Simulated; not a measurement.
# B2PLYP/6-31G(d) (spherical functions) run of C3H6S3 (SMILES C1SCSCS1)

Aim: the electronic atomisation energy of C3H6S3 at B2PLYP/6-31G* (spherical functions), from 4 runs. 

The results are computed with an electronic-structure code.

44 further runs of the same task are left out: 44 set aside as unsound or not needed. Runs told in other sessions of the task aren't counted.

**1. The molecule**

C3H6S3 has 12 atoms, charge 0, and is taken as a singlet. SMILES: `C1SCSCS1`. The coordinates come from a PBE0-D4/def2-TZVP relaxation. This is one conformer, not always the lowest.

Bond lengths: C1–S2 1.799 Å, S2–C3 1.799 Å, C3–S4 1.799 Å, S4–C5 1.799 Å, C1–S6 1.799 Å, C5–S6 1.799 Å, C1–H7 1.090 Å, C1–H8 1.094 Å, C3–H9 1.094 Å, C3–H10 1.090 Å, C5–H11 1.090 Å, C5–H12 1.094 Å. Some angles: C1–S2–C3 98.7°, S2–C1–S6 116.3°, S2–C3–S4 116.3°, C3–S4–C5 98.7°, S4–C5–S6 116.3°, C1–S6–C5 98.7°, S2–C1–H7 106.4°, S2–C1–H8 109.7°, S6–C1–H7 106.4°, S6–C1–H8 109.7°.

**2. The energy at B2PLYP/6-31G(d) (spherical functions)**

Input file input.yaml:

```yaml
crystal:
  periodic: [false, false, false]
  atoms:
    - {symbol: C, position_ang: [-1.362140, -0.696780, 0.380560]}
    - {symbol: S, position_ang: [-0.934790, -0.946510, -1.349450]}
    - {symbol: C, position_ang: [0.801340, -0.480180, -1.270060]}
    - {symbol: S, position_ang: [1.146280, 1.238160, -0.862370]}
    - {symbol: C, position_ang: [0.496640, 1.254550, 0.815590]}
    - {symbol: S, position_ang: [-1.275890, 0.995650, 0.985620]}
    - {symbol: H, position_ang: [-2.401310, -1.008780, 0.488250]}
    - {symbol: H, position_ang: [-0.746540, -1.345630, 1.010120]}
    - {symbol: H, position_ang: [1.328610, -1.137870, -0.573110]}
    - {symbol: H, position_ang: [1.210010, -0.647210, -2.267000]}
    - {symbol: H, position_ang: [0.701390, 2.248450, 1.214380]}
    - {symbol: H, position_ang: [1.036410, 0.526140, 1.427480]}
basis:
  gaussian:
    orbitals: 6-31G_st_-spherical.json
total_charge: 0
hamiltonian:
  xc: {name: B2PLYP}
correlation:
  frozen_orbitals: {C: 1, H: 0, S: 5}
accuracy: high
output:
  orbitals: {seedname: orbitals}
```

The basis set 6-31G* is read from a file made from the Basis Set Exchange's data (not shown).

The run is started by

```
$ dft run input.yaml --threads 1 --pin off --max-ram 3480MiB --events-out events.jsonl --progress --plain --runs-dir runs
```

The program printed:

```text
Warning: RAYON_NUM_THREADS=1 ignored (pool sized by the plan → 1); use --threads N
Functional definition: B2PLYP
  name "B2PLYP"
  parameter a = 0.53
  parameter c = 0.27
  exchange = (1 - a)*b88_x + a*exact_x
  correlation = (1 - c)*lyp_c + c*(mp2_os + mp2_ss)
2641 factors; integrals over basis functions are off by at most 3.4e-9 eV
mean field evaluation 1: about -35688.9926 eV, gradient 2.3e1 eV
mean field evaluation 2: about -35688.9839 eV, gradient 2.3e1 eV
mean field evaluation 4: about -35690.4187 eV, gradient 3.9e0 eV
mean field evaluation 8: about -35690.4568 eV, gradient 4.0e-2 eV
mean field evaluation 16: about -35690.4568 eV, gradient 1.5e-6 eV
mean field -35690.45677589 eV, -1311.6000946535 hartree, gradient 6.7e-9 eV, S^2 0.000000; 0 other end points of the search recorded, 0 dependent functions left out
18 core orbitals not correlated: weight in the atoms' cores, before any rotation towards them, 1.000 or more for the frozen orbitals, at most 0.000 for the correlated occupied ones
reference -35690.45680058 eV, -1311.6000955610 hartree; 18, 18 occupied and 72, 72 virtual orbitals, 2641 factors
second order -25.42888513 eV of doubles, -0.00000000 eV of singles
Total energy: -35697.32259957 eV, -1311.8524090198 hartree
```

Run time: 22 s. Hardware: 1 thread of Arm Neoverse V2, shared host; peak memory 0.5 GiB.

**3. The C atom, same level**

Input file molecule.yaml:

```yaml
crystal:
  periodic: [false, false, false]
  atoms:
    - {symbol: C, position_ang: [0.000000, 0.000000, 0.000000]}
basis:
  gaussian: {orbitals: 6-31G_st_-spherical.json}
magnetization: {spin_polarized: true, initial_magnetization: 2}
hamiltonian: {xc: {name: B2PLYP}}
correlation: {frozen_orbitals: {C: 1}}
accuracy: high
```

The basis set 6-31G* is read from a file made from the Basis Set Exchange's data (not shown).

The run is started by

```
$ dft run molecule.yaml --threads 1 --pin off --max-ram 3480MiB --events-out events.jsonl --progress --plain --runs-dir runs
```

The program printed, shortened:

```text
Warning: RAYON_NUM_THREADS=1 ignored (pool sized by the plan → 1); use --threads N
[... 6 set-up lines as earlier in the session ...]
96 factors; integrals over basis functions are off by at most 1.1e-9 eV
mean field evaluation 1: about -1028.2752 eV, gradient 3.8e0 eV
mean field evaluation 2: about -1028.2754 eV, gradient 3.8e0 eV
mean field evaluation 4: about -1028.3670 eV, gradient 3.4e-2 eV
mean field evaluation 8: about -1028.3670 eV, gradient 8.3e-6 eV
mean field -1028.36695059 eV, -37.7917883820 hartree, gradient 8.5e-8 eV, S^2 2.002846; 0 other end points of the search recorded, 0 dependent functions left out
1 core orbitals not correlated: weight in the atoms' cores, before any rotation towards them, 1.000 or more for the frozen orbitals, at most 0.000 for the correlated occupied ones
reference -1028.36696200 eV, -37.7917888015 hartree; 3, 1 occupied and 10, 12 virtual orbitals, 96 factors
second order -1.70518574 eV of doubles, -0.00000000 eV of singles
Total energy: -1028.82736216 eV, -37.8087081950 hartree
```

Wall time 0.26 s (1 thread of Arm Neoverse V2, shared host).

**4. The H atom, same level**

Input file in.yaml:

```yaml
crystal:
  periodic: [false, false, false]
  atoms:
    - symbol: H
      position_ang: [0.000000, 0.000000, 0.000000]
basis:
  gaussian:
    orbitals: "6-31G*"
magnetization:
  spin_polarized: true
  initial_magnetization: 1
hamiltonian:
  xc: {name: B2PLYP}
correlation:
  frozen_orbitals: {H: 0}
accuracy: high
```

Run the same way, it converges to -0.49692 Eh (log not shown).

**5. The S atom at the same level**

Input file job.yaml:

```yaml
crystal:
  periodic: [false, false, false]
  atoms:
    - {symbol: S, position_ang: [0.000000, 0.000000, 0.000000]}
basis:
  gaussian:
    orbitals: 6-31G_st_-spherical.json
magnetization:
  spin_polarized: true
  initial_magnetization: 2
accuracy: high
correlation:
  frozen_orbitals: {S: 5}
hamiltonian:
  xc: {name: B2PLYP}
```

The basis set 6-31G* is read from a file made from the Basis Set Exchange's data (not shown).

Run the same way, it converges to -397.94878 Eh (log not shown).

**6. Summary of results**

Level: B2PLYP/6-31G* (spherical functions), 18 core orbitals frozen.

| quantity | value |
| --- | --- |
| molecule: total energy | -1311.85241 Eh |
| molecule: HOMO energy (SCF part's orbitals) | -7.48 eV |
| molecule: LUMO energy (SCF part's orbitals) | 1.87 eV |
| molecule: HOMO–LUMO gap (SCF part's orbitals) | 9.35 eV |
| C atom: total energy | -37.80871 Eh |
| C atom: ⟨S²⟩ | 2.003 |
| H atom: total energy | -0.49692 Eh |
| H atom: ⟨S²⟩ | 0.750 |
| S atom: total energy | -397.94878 Eh |
| S atom: ⟨S²⟩ | 2.003 |
| electronic atomisation energy | 43.496 eV |

In words: Taking the molecule apart into free atoms costs 43.50 eV (4197 kJ/mol), before zero-point energy and without spin-orbit coupling.
